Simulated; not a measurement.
# B3LYP/6-31G(d) (Cartesian functions) run of S2F2 (Thio-thionyl fluoride)

What is the electronic atomisation energy of S2F2 (Thio-thionyl fluoride) at B3LYP/6-31G* (Cartesian functions)? 

The calculation is run with an electronic-structure code.

33 further runs of the same task are left out: 33 set aside as unsound or not needed.

## Step 1: The system as given

S2F2 has 4 atoms, charge 0, and is taken as a singlet. SMILES: `FS(F)=S`. Geometry: relaxed at PBE0-D4/def2-TZVP.

Bond lengths: F1–S2 1.606 Å, S2–F3 1.606 Å, S2–S4 1.859 Å. Angles: F1–S2–F3 92.0°, F1–S2–S4 107.9°, F3–S2–S4 107.9°.

## Step 2: The energy at B3LYP/6-31G(d) (Cartesian functions)

job.yaml reads:

```yaml
crystal:
  periodic: [false, false, false]
  atoms:
    - {symbol: F, position_ang: [0.734930, 0.336790, 1.199050]}
    - {symbol: S, position_ang: [-0.480890, -0.090070, 0.240730]}
    - {symbol: F, position_ang: [0.313460, -1.382440, -0.286190]}
    - {symbol: S, position_ang: [-0.567510, 1.135710, -1.153590]}
basis:
  gaussian:
    orbitals: "6-31G*"
hamiltonian:
  xc: {name: B3LYP}
accuracy: high
output: {orbitals: {seedname: orbitals}}
```

Launch:

```
$ dft run job.yaml --threads 1 --pin off --max-ram 3480MiB --events-out events.jsonl --progress --plain --runs-dir runs
```

What it wrote:

```text
Warning: RAYON_NUM_THREADS=1 ignored (pool sized by the plan → 1); use --threads N
Functional definition: B3LYP
  name "B3LYP"
  parameter a0 = 0.2
  parameter ax = 0.72
  parameter ac = 0.81
  exchange = (1 - a0 - ax)*slater_x + ax*b88_x + a0*exact_x
  correlation = (1 - ac)*vwn_rpa_c + ac*lyp_c
1323 factors; integrals over basis functions are off by at most 3.0e-9 eV
mean field evaluation 1: about -27099.1571 eV, gradient 4.2e1 eV
mean field evaluation 2: about -27091.3618 eV, gradient 7.3e1 eV
mean field evaluation 4: about -27102.3504 eV, gradient 3.9e0 eV
mean field evaluation 8: about -27102.5336 eV, gradient 1.5e-1 eV
mean field evaluation 16: about -27102.5337 eV, gradient 2.8e-5 eV
mean field -27102.53370879 eV, -995.9997430408 hartree, gradient 6.2e-9 eV, S^2 0.000000; 0 other end points of the search recorded, 0 dependent functions left out
reference -27102.53373748 eV, -995.9997440952 hartree; 25, 25 occupied and 43, 43 virtual orbitals, 1323 factors
Total energy: -27102.53373748 eV, -995.9997440952 hartree
```

Run time: 4.2 s. Hardware: 1 thread of Arm Neoverse V2, shared host; peak memory 0.19 GiB.

## Step 3: The F atom

job.yaml reads:

```yaml
crystal:
  periodic: [false, false, false]
  atoms:
    - {symbol: F, position_ang: [0.000000, 0.000000, 0.000000]}
basis:
  gaussian:
    orbitals: "6-31G*"
hamiltonian:
  xc: {name: B3LYP}
accuracy: high
magnetization:
  spin_polarized: true
  initial_magnetization: 1
```

Launch:

```
$ dft run job.yaml --threads 1 --pin off --max-ram 3480MiB --events-out events.jsonl --progress --plain --runs-dir runs
```

What it wrote:

```text
Warning: RAYON_NUM_THREADS=1 ignored (pool sized by the plan → 1); use --threads N
[... 7 set-up lines as earlier in the session ...]
96 factors; integrals over basis functions are off by at most 1.9e-9 eV
mean field evaluation 1: about -2713.3395 eV, gradient 4.3e0 eV
mean field evaluation 2: about -2713.3810 eV, gradient 2.5e0 eV
mean field evaluation 4: about -2713.3979 eV, gradient 1.3e-2 eV
mean field evaluation 8: about -2713.3979 eV, gradient 2.3e-4 eV
mean field -2713.39794208 eV, -99.7155351643 hartree, gradient 4.6e-9 eV, S^2 0.750978; 0 other end points of the search recorded, 0 dependent functions left out
reference -2713.39795020 eV, -99.7155354625 hartree; 5, 4 occupied and 10, 11 virtual orbitals, 96 factors
Total energy: -2713.39795020 eV, -99.7155354625 hartree
```

It took 0.26 s on 1 thread of Arm Neoverse V2, shared host.

## Step 4: The S atom

input.yaml reads:

```yaml
crystal:
  periodic: [false, false, false]
  atoms:
    - {symbol: S, position_ang: [0.000000, 0.000000, 0.000000]}
basis:
  gaussian:
    orbitals: "6-31G*"
magnetization:
  spin_polarized: true
  initial_magnetization: 2
hamiltonian:
  xc: {name: B3LYP}
accuracy: high
```

Run the same way, it converges to -398.10499 Eh (log not shown).

## Step 5: What came out

At B3LYP/6-31G* (Cartesian functions):

| quantity | value |
| --- | --- |
| molecule: total energy | -995.99974 Eh |
| molecule: HOMO energy | -7.69 eV |
| molecule: LUMO energy | -2.17 eV |
| molecule: HOMO–LUMO gap | 5.52 eV |
| F atom: total energy | -99.71554 Eh |
| F atom: ⟨S²⟩ | 0.751 |
| S atom: total energy | -398.10499 Eh |
| S atom: ⟨S²⟩ | 2.002 |
| electronic atomisation energy | 9.760 eV |

In words: Taking the molecule apart into free atoms costs 9.76 eV (225 kcal/mol), before zero-point energy and without spin-orbit coupling.
